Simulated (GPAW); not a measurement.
# TaSeF (P4/mmm) in GPAW: relaxation of cell and atoms with PBE

Aim: the relaxation of cell and atoms of TaSeF with PBE.

All numbers are computed with GPAW 26.7.0; they aren't measurements. Logs are shortened: lines on timing, memory, paths and dates and some standing lists are left out, and cuts for length are marked. The log counts tension as positive stress, the text compression.

## 1. The structure

Symmetry: P4/mmm, No. 123, tetragonal system. The conventional cell has a = 3.670 Å, b = 3.670 Å, c = 4.145 Å, α = 90.00°, β = 90.00°, γ = 90.00°. Around Ta (site symmetry 4/mmm) lie 2 F at 2.07 Å. Around Se (site symmetry 4/mmm) lie 4 Ta at 2.59 Å. Around F (site symmetry 4/mmm) lie 2 Ta at 2.07 Å.

The cell was built by a generator and needn't be a form met in nature.

## 2. Relaxation of cell and atoms, PBE

Contents of run.py:

```python
from ase.filters import FrechetCellFilter
from ase.io import read, write
from ase.optimize import BFGS
from gpaw import GPAW, PW

atoms = read('POSCAR')

calc = GPAW(mode=PW(800),
            xc='PBE',
            kpts={'size': (5, 5, 5), 'gamma': True},
            occupations={'name': 'fermi-dirac', 'width': 0.05},
            nbands=25,
            convergence={'density': 1e-05, 'forces': 0.0001},
            maxiter=150,
            txt='gpaw.txt')
atoms.calc = calc
opt = BFGS(FrechetCellFilter(atoms), trajectory='relax.traj', logfile='-')
done = opt.run(fmax=0.02, steps=60)
calc.write('gs.gpw')
write('result.traj', atoms)
print('Converged:', done)
print('Cell:', atoms.cell.cellpar().round(4))
print('Volume:', round(atoms.get_volume(), 4))
print(atoms.get_scaled_positions().round(5))
```

Contents of POSCAR:

```
TaSeF
1.0
    3.6698000000      0.0000000000      0.0000000000
    0.0000000000      3.6698000000      0.0000000000
    0.0000000000      0.0000000000      4.1453100000
Ta Se F
1 1 1
Direct
    0.0000000000      0.0000000000      0.5000000000
    0.5000000000      0.5000000000      0.5000000000
    0.0000000000      0.0000000000      0.0000000000
```

Potentials or basis: GPAW PAW data sets (gpaw-data 1.2.1), pw.

Launch:

```console
$ OMP_NUM_THREADS=1 python run.py
```

gpaw.txt:

```text
__  _  _
 | _ |_)|_||  |
 |__||  | ||/\| - 26.7.0

Input parameters:
  mode=PW(ecut=800.0),
  convergence={'density': 1e-05, 'forces': 0.0001},
  kpts=MonkhorstPack(size=(5, 5, 5), gamma=True),
  maxiter=150,
  nbands=25,
  occupations=Occupations(name='fermi-dirac', width=0.05),
  xc=XC(name='PBE')

Diagonalizing LCAO Hamiltonian
Converting LCAO to pw mode
   .--------.
  /|        |
 * |        |
 | |        |
 | |   Se   |
 Ta.--------.
 |/        /
 F--------*

Atoms  # Å, Bohr magnetons
|   | symbol |        x |        y |        z |    initial magnetic moments |
|---|--------|----------|----------|----------|-----------------------------|
| 0 |     Ta | 0.000000 | 0.000000 | 2.072655 | ( 0.0000,  0.0000,  0.0000) |
| 1 |     Se | 1.834900 | 1.834900 | 2.072655 | ( 0.0000,  0.0000,  0.0000) |
| 2 |      F | 0.000000 | 0.000000 | 0.000000 | ( 0.0000,  0.0000,  0.0000) |

Unit cell  # Å
| periodic |        x |        y |        z |  lengths |    angles |
|----------|----------|----------|----------|----------|-----------|
|      yes | 3.669800 | 0.000000 | 0.000000 | 3.669800 | 90.000000 |
|      yes | 0.000000 | 3.669800 | 0.000000 | 3.669800 | 90.000000 |
|      yes | 0.000000 | 0.000000 | 4.145310 | 4.145310 | 90.000000 |

Number of symmetries: 16
Symmetry operations  # r_c * U_cc + t_c -> r_c
|    | kind |            matrix            |
|----|------|------------------------------|
|  0 |  E   |  1, 0, 0,  0, 1, 0,  0, 0, 1 |
|  1 |  σ   |  1, 0, 0,  0, 1, 0,  0, 0,-1 |
|  2 |  σ   |  1, 0, 0,  0,-1, 0,  0, 0, 1 |
|  3 |  C2  |  1, 0, 0,  0,-1, 0,  0, 0,-1 |
|  4 |  σ   |  0, 1, 0,  1, 0, 0,  0, 0, 1 |
|  5 |  C2  |  0, 1, 0,  1, 0, 0,  0, 0,-1 |
|  6 |  C4  |  0, 1, 0, -1, 0, 0,  0, 0, 1 |
|  7 |  S4  |  0, 1, 0, -1, 0, 0,  0, 0,-1 |
|  8 |  C4  |  0,-1, 0,  1, 0, 0,  0, 0, 1 |
|  9 |  S4  |  0,-1, 0,  1, 0, 0,  0, 0,-1 |
| 10 |  σ   |  0,-1, 0, -1, 0, 0,  0, 0, 1 |
| 11 |  C2  |  0,-1, 0, -1, 0, 0,  0, 0,-1 |
| 12 |  σ   | -1, 0, 0,  0, 1, 0,  0, 0, 1 |
| 13 |  C2  | -1, 0, 0,  0, 1, 0,  0, 0,-1 |
| 14 |  C2  | -1, 0, 0,  0,-1, 0,  0, 0, 1 |
| 15 |  i   | -1, 0, 0,  0,-1, 0,  0, 0,-1 |

BZ-sampling:
  Number of BZ points: 125
  Number of IBZ points: 18

  Monkhorst-Pack size: [5, 5, 5]
  Monkhorst-Pack shift: [0, 0, 0]

K-points  # in reciprocal-cell coordinates
|     |                                coordinates |     weight |
|-----|--------------------------------------------|------------|
|   0 | (  0.00000000,   0.00000000,   0.00000000) | 0.00800000 |
|   1 | (  0.00000000,   0.00000000,   0.20000000) | 0.01600000 |
|   2 | (  0.00000000,   0.00000000,   0.40000000) | 0.01600000 |
|   3 | (  0.20000000,   0.00000000,   0.00000000) | 0.03200000 |
|   4 | (  0.20000000,   0.00000000,   0.20000000) | 0.06400000 |
|   5 | (  0.20000000,   0.00000000,   0.40000000) | 0.06400000 |
|   6 | (  0.20000000,   0.20000000,   0.00000000) | 0.03200000 |
|   7 | (  0.20000000,   0.20000000,   0.20000000) | 0.06400000 |
|   8 | (  0.20000000,   0.20000000,   0.40000000) | 0.06400000 |
|   9 | (  0.40000000,   0.00000000,   0.00000000) | 0.03200000 |
| ... |                                            |            |
|  17 | (  0.40000000,   0.40000000,   0.40000000) | 0.06400000 |
[... 166 lines left out ...]
dipole moment: (-24.064142, -24.064142, -12.370218)  # |e|*Ang

Fermi level: 7.990
Eigenvalues  # (at kpt = [0.000, 0.000, 0.000])
| band index |      eig [eV] | occ [0-2] |
|------------|---------------|-----------|
|          0 |       -61.554 |     2.000 |
|        ... |               |           |
|          8 |         0.967 |     2.000 |
|          9 |         4.768 |     2.000 |
|         10 |         4.961 |     2.000 |
|         11 |         5.004 |     2.000 |
|         12 |         5.004 |     2.000 |
|         13 |         7.085 |     2.000 |
[... 9 lines left out ...]
|         23 |        21.263 |     0.000 |
|         24 |        21.611 |     0.000 |

No gap
No difference between direct/indirect transitions

Stress tensor  # eV/Ang^3
|        x |        y |         z |
|----------|----------|-----------|
| 0.006364 | 0.000000 |  0.000000 |
| 0.000000 | 0.006364 |  0.000000 |
| 0.000000 | 0.000000 | -0.002702 |

Forces  # eV/Ang
|        x |        y |       z |
|----------|----------|---------|
| -0.00000 | -0.00000 | 0.00000 |  # Ta   0
|  0.00000 |  0.00000 | 0.00000 |  # Se   1
|  0.00000 |  0.00000 | 0.00000 |  # F    2

Interpolating wave functions to new cell
   .--------.
  /|        |
 * |        |
 | |   Se   |
 | |        |
 Ta.--------.
 |/        /
 F--------*

Atoms  # Å, Bohr magnetons
|   | symbol |         x |         y |        z |    initial magnetic moments |
|---|--------|-----------|-----------|----------|-----------------------------|
| 0 |     Ta | -0.000000 | -0.000000 | 2.073151 | ( 0.0000,  0.0000,  0.0000) |
| 1 |     Se |  1.833866 |  1.833866 | 2.073151 | ( 0.0000,  0.0000,  0.0000) |
| 2 |      F |  0.000000 |  0.000000 | 0.000000 | ( 0.0000,  0.0000,  0.0000) |

Unit cell  # Å
| periodic |        x |        y |        z |  lengths |    angles |
|----------|----------|----------|----------|----------|-----------|
|      yes | 3.667731 | 0.000000 | 0.000000 | 3.667731 | 90.000000 |
|      yes | 0.000000 | 3.667731 | 0.000000 | 3.667731 | 90.000000 |
|      yes | 0.000000 | 0.000000 | 4.146303 | 4.146303 | 90.000000 |

Number of symmetries: 16
Symmetry operations  # r_c * U_cc + t_c -> r_c
|    | kind |            matrix            |
|----|------|------------------------------|
|  0 |  E   |  1, 0, 0,  0, 1, 0,  0, 0, 1 |
|  1 |  σ   |  1, 0, 0,  0, 1, 0,  0, 0,-1 |
|  2 |  σ   |  1, 0, 0,  0,-1, 0,  0, 0, 1 |
|  3 |  C2  |  1, 0, 0,  0,-1, 0,  0, 0,-1 |
|  4 |  σ   |  0, 1, 0,  1, 0, 0,  0, 0, 1 |
|  5 |  C2  |  0, 1, 0,  1, 0, 0,  0, 0,-1 |
|  6 |  C4  |  0, 1, 0, -1, 0, 0,  0, 0, 1 |
|  7 |  S4  |  0, 1, 0, -1, 0, 0,  0, 0,-1 |
|  8 |  C4  |  0,-1, 0,  1, 0, 0,  0, 0, 1 |
|  9 |  S4  |  0,-1, 0,  1, 0, 0,  0, 0,-1 |
| 10 |  σ   |  0,-1, 0, -1, 0, 0,  0, 0, 1 |
| 11 |  C2  |  0,-1, 0, -1, 0, 0,  0, 0,-1 |
| 12 |  σ   | -1, 0, 0,  0, 1, 0,  0, 0, 1 |
| 13 |  C2  | -1, 0, 0,  0, 1, 0,  0, 0,-1 |
| 14 |  C2  | -1, 0, 0,  0,-1, 0,  0, 0, 1 |
| 15 |  i   | -1, 0, 0,  0,-1, 0,  0, 0,-1 |

BZ-sampling:
  Number of BZ points: 125
  Number of IBZ points: 18

  Monkhorst-Pack size: [5, 5, 5]
  Monkhorst-Pack shift: [0, 0, 0]

K-points  # in reciprocal-cell coordinates
|     |                                coordinates |     weight |
|-----|--------------------------------------------|------------|
|   0 | (  0.00000000,   0.00000000,   0.00000000) | 0.00800000 |
|   1 | (  0.00000000,   0.00000000,   0.20000000) | 0.01600000 |
|   2 | (  0.00000000,   0.00000000,   0.40000000) | 0.01600000 |
|   3 | (  0.20000000,   0.00000000,   0.00000000) | 0.03200000 |
|   4 | (  0.20000000,   0.00000000,   0.20000000) | 0.06400000 |
|   5 | (  0.20000000,   0.00000000,   0.40000000) | 0.06400000 |
|   6 | (  0.20000000,   0.20000000,   0.00000000) | 0.03200000 |
|   7 | (  0.20000000,   0.20000000,   0.20000000) | 0.06400000 |
|   8 | (  0.20000000,   0.20000000,   0.40000000) | 0.06400000 |
|   9 | (  0.40000000,   0.00000000,   0.00000000) | 0.03200000 |
| ... |                                            |            |
|  17 | (  0.40000000,   0.40000000,   0.40000000) | 0.06400000 |
[... 162 lines left out ...]
dipole moment: (-24.050583, -24.050583, -12.373192)  # |e|*Ang

Fermi level: 7.999
Eigenvalues  # (at kpt = [0.000, 0.000, 0.000])
| band index |      eig [eV] | occ [0-2] |
|------------|---------------|-----------|
|          0 |       -61.543 |     2.000 |
|        ... |               |           |
|          8 |         0.983 |     2.000 |
|          9 |         4.770 |     2.000 |
|         10 |         4.965 |     2.000 |
|         11 |         5.014 |     2.000 |
|         12 |         5.014 |     2.000 |
|         13 |         7.093 |     2.000 |
[... 9 lines left out ...]
|         23 |        21.278 |     0.000 |
|         24 |        21.633 |     0.000 |

No gap
No difference between direct/indirect transitions

Stress tensor  # eV/Ang^3
|        x |        y |         z |
|----------|----------|-----------|
| 0.005320 | 0.000000 |  0.000000 |
| 0.000000 | 0.005320 |  0.000000 |
| 0.000000 | 0.000000 | -0.002446 |

Forces  # eV/Ang
|        x |        y |       z |
|----------|----------|---------|
|  0.00000 |  0.00000 | 0.00000 |  # Ta   0
| -0.00000 | -0.00000 | 0.00000 |  # Se   1
| -0.00000 | -0.00000 | 0.00000 |  # F    2

Interpolating wave functions to new cell

             Se
       Ta

       F

Atoms  # Å, Bohr magnetons
|   | symbol |        x |        y |         z |    initial magnetic moments |
|---|--------|----------|----------|-----------|-----------------------------|
| 0 |     Ta | 0.000000 | 0.000000 |  2.075985 | ( 0.0000,  0.0000,  0.0000) |
| 1 |     Se | 1.828426 | 1.828426 |  2.075985 | ( 0.0000,  0.0000,  0.0000) |
| 2 |      F | 0.000000 | 0.000000 | -0.000000 | ( 0.0000,  0.0000,  0.0000) |

Unit cell  # Å
| periodic |         x |        y |         z |  lengths |    angles |
|----------|-----------|----------|-----------|----------|-----------|
|      yes |  3.656851 | 0.000000 | -0.000000 | 3.656851 | 90.000000 |
|      yes | -0.000000 | 3.656851 |  0.000000 | 3.656851 | 90.000000 |
|      yes |  0.000000 | 0.000000 |  4.151969 | 4.151969 | 90.000000 |

Number of symmetries: 16
Symmetry operations  # r_c * U_cc + t_c -> r_c
|    | kind |            matrix            |
|----|------|------------------------------|
|  0 |  E   |  1, 0, 0,  0, 1, 0,  0, 0, 1 |
|  1 |  σ   |  1, 0, 0,  0, 1, 0,  0, 0,-1 |
|  2 |  σ   |  1, 0, 0,  0,-1, 0,  0, 0, 1 |
|  3 |  C2  |  1, 0, 0,  0,-1, 0,  0, 0,-1 |
|  4 |  σ   |  0, 1, 0,  1, 0, 0,  0, 0, 1 |
|  5 |  C2  |  0, 1, 0,  1, 0, 0,  0, 0,-1 |
|  6 |  C4  |  0, 1, 0, -1, 0, 0,  0, 0, 1 |
|  7 |  S4  |  0, 1, 0, -1, 0, 0,  0, 0,-1 |
|  8 |  C4  |  0,-1, 0,  1, 0, 0,  0, 0, 1 |
|  9 |  S4  |  0,-1, 0,  1, 0, 0,  0, 0,-1 |
| 10 |  σ   |  0,-1, 0, -1, 0, 0,  0, 0, 1 |
| 11 |  C2  |  0,-1, 0, -1, 0, 0,  0, 0,-1 |
| 12 |  σ   | -1, 0, 0,  0, 1, 0,  0, 0, 1 |
| 13 |  C2  | -1, 0, 0,  0, 1, 0,  0, 0,-1 |
| 14 |  C2  | -1, 0, 0,  0,-1, 0,  0, 0, 1 |
| 15 |  i   | -1, 0, 0,  0,-1, 0,  0, 0,-1 |

BZ-sampling:
  Number of BZ points: 125
  Number of IBZ points: 18

  Monkhorst-Pack size: [5, 5, 5]
  Monkhorst-Pack shift: [0, 0, 0]

K-points  # in reciprocal-cell coordinates
|     |                                coordinates |     weight |
|-----|--------------------------------------------|------------|
|   0 | (  0.00000000,   0.00000000,   0.00000000) | 0.00800000 |
|   1 | (  0.00000000,   0.00000000,   0.20000000) | 0.01600000 |
|   2 | (  0.00000000,   0.00000000,   0.40000000) | 0.01600000 |
|   3 | (  0.20000000,   0.00000000,   0.00000000) | 0.03200000 |
|   4 | (  0.20000000,   0.00000000,   0.20000000) | 0.06400000 |
|   5 | (  0.20000000,   0.00000000,   0.40000000) | 0.06400000 |
|   6 | (  0.20000000,   0.20000000,   0.00000000) | 0.03200000 |
|   7 | (  0.20000000,   0.20000000,   0.20000000) | 0.06400000 |
|   8 | (  0.20000000,   0.20000000,   0.40000000) | 0.06400000 |
|   9 | (  0.40000000,   0.00000000,   0.00000000) | 0.03200000 |
| ... |                                            |            |
|  17 | (  0.40000000,   0.40000000,   0.40000000) | 0.06400000 |
[... 164 lines left out ...]
dipole moment: (-23.979266, -23.979266, -12.390183)  # |e|*Ang

Fermi level: 8.047
Eigenvalues  # (at kpt = [0.000, 0.000, 0.000])
| band index |      eig [eV] | occ [0-2] |
|------------|---------------|-----------|
|          0 |       -61.488 |     2.000 |
|        ... |               |           |
|          8 |         1.063 |     2.000 |
|          9 |         4.780 |     2.000 |
|         10 |         4.983 |     2.000 |
|         11 |         5.062 |     2.000 |
|         12 |         5.062 |     2.000 |
|         13 |         7.133 |     2.000 |
[... 9 lines left out ...]
|         23 |        21.360 |     0.000 |
|         24 |        21.746 |     0.000 |

No gap
No difference between direct/indirect transitions

Stress tensor  # eV/Ang^3
|         x |         y |         z |
|-----------|-----------|-----------|
| -0.000312 |  0.000000 |  0.000000 |
|  0.000000 | -0.000312 |  0.000000 |
|  0.000000 |  0.000000 | -0.000833 |

Forces  # eV/Ang
|        x |        y |       z |
|----------|----------|---------|
| -0.00000 | -0.00000 | 0.00000 |  # Ta   0
|  0.00000 |  0.00000 | 0.00000 |  # Se   1
|  0.00000 | -0.00000 | 0.00000 |  # F    2

# Writing to gs.gpw (mode='')
```

Run time: 67 s. Hardware: 1 thread of Arm Neoverse V1, shared host; peak memory 0.22 GiB.

Results:

* Free energy: -18.7371 eV
* Relaxed volume: 18.51 Å³/atom
* Relaxed cell: a = 3.657 Å, b = 3.657 Å, c = 4.152 Å, α = 90.00°, β = 90.00°, γ = 90.00°
* Space group after relaxing (to 0.05 Å): P4/mmm (No. 123)
* Energy gained by relaxing: 0.3 meV/atom
* Ionic steps: 3
* Pressure after relaxing: 0.1 GPa
* Band gap on the k mesh: none (metal or under the smearing width)

Step by step:
| step | energy change (eV) | largest force (eV/Å) | pressure (GPa) | volume (Å³) |
| --- | --- | --- | --- | --- |
| 1 | 0.0000 | 0.0000 | -0.54 | 55.83 |
| 2 | -0.0003 | 0.0000 | -0.44 | 55.78 |
| 3 | -0.0010 | 0.0000 | 0.08 | 55.52 |

Final structure:
```xyz
3
Lattice="3.6569 0.0000 0.0000 0.0000 3.6569 0.0000 0.0000 0.0000 4.1520" Properties=species:S:1:pos:R:3 pbc="T T T"
Ta    0.0000    0.0000    2.0760
Se    1.8284    1.8284    2.0760
F     0.0000    0.0000    0.0000
```

Levels at points of the mesh, in eV from the Fermi level:
```csv
k point,band 10,band 11,band 12,band 13,band 14,band 15,band 16,band 17
"(0.00, 0.00, 0.00)",-3.27,-3.06,-2.98,-2.98,-0.91,-0.11,-0.11,1.22
```

Caveat: the real-space grid changes only in steps as the cell moves. Spin-orbit coupling is left out, which matters for the levels of Ta.
